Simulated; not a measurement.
# NiPS3: the cost of one run

Program: an electronic-structure code. Level of theory: DFT PBE+D3(BJ), scalar-relativistic, plane waves, PAW. These are calculated values, not measurements.

2 further runs of the same task are left out: 2 set aside as unsound or not needed.

## 1. Starting point

The structure is monoclinic, space group C2/m (No. 12). The conventional cell has a = 5.820 Å, b = 10.084 Å, c = 6.896 Å, α = 90.00°, β = 106.22°, γ = 90.00°. Ni (site symmetry 2) has 6 S at 2.43 to 2.44 Å as nearest neighbours. Around P (site symmetry m) lie 3 S at 2.06 Å and 1 P at 2.18 Å. S (site symmetry 1) has 1 P at 2.06 Å and 2 Ni at 2.43 to 2.44 Å as nearest neighbours. S (site symmetry m) is surrounded by 1 P at 2.06 Å and 2 Ni at 2.44 Å.

As a file:

```
CELL_PARAMETERS angstrom
2.90977 -5.04202 0.00000
2.90977 5.04202 0.00000
-1.92633 0.00000 6.62143
ATOMIC_POSITIONS crystal
Ni 0.33313 0.66687 0.00000
Ni 0.66687 0.33313 0.00000
P 0.05521 0.05521 0.16488
P 0.94479 0.94479 0.83512
S 0.07629 0.42205 0.22923
S 0.57795 0.92371 0.77077
S 0.26952 0.26952 0.77065
S 0.73048 0.73048 0.22935
S 0.42205 0.07629 0.22923
S 0.92371 0.57795 0.77077
```

## 2. Relax cell and atoms

Contents of input.yaml:

```yaml
crystal:
  lattice:
    - [2.909775, -5.042021, 0.0]
    - [2.909775, 5.042021, 0.0]
    - [-1.926332, 0.0, 6.62143]
  atoms:
    - { symbol: Ni, position: [0.333132, 0.666868, 0.0], spin: 1.38 }
    - { symbol: Ni, position: [0.666868, 0.333132, 0.0], spin: 1.38 }
    - { symbol: P, position: [0.055214, 0.055214, 0.164881] }
    - { symbol: P, position: [0.944786, 0.944786, 0.835119] }
    - { symbol: S, position: [0.076291, 0.422048, 0.229231], spin: 0.13 }
    - { symbol: S, position: [0.577952, 0.923709, 0.770769], spin: 0.13 }
    - { symbol: S, position: [0.269521, 0.269521, 0.770654], spin: 0.13 }
    - { symbol: S, position: [0.730479, 0.730479, 0.229346], spin: 0.13 }
    - { symbol: S, position: [0.422048, 0.076291, 0.229231], spin: 0.13 }
    - { symbol: S, position: [0.923709, 0.577952, 0.770769], spin: 0.13 }
basis:
  ecutwfc: 420
kpoints:
  mp_grid: { grid: [8, 8, 6] }
hamiltonian:
  xc: pbe
  dispersion: d3bj
scf:
  occupations: { method: gaussian, width: 0.01 }
output:
  forces: true
  stress: true
  eigenvalues: true
  populations: true
  write_density: true
  write_potential: true
  elf: true
  volumetric_format: npy
magnetization:
  spin_polarized: true
relax:
  adjacent_minimum: "off"
  f_tol: 0.005
  max_steps: 80
  cell: { stress_tol: 0.05 }
```

The run is started by

```console
$ dft run input.yaml --threads 2 --pin off --max-ram 5120MiB --backend cpu --events-out ev --progress --plain --runs-dir out
```

What time and memory should one allow on 2 threads of Arm Neoverse V1, shared host?

About 15 min, with a peak of 1.6 GiB.
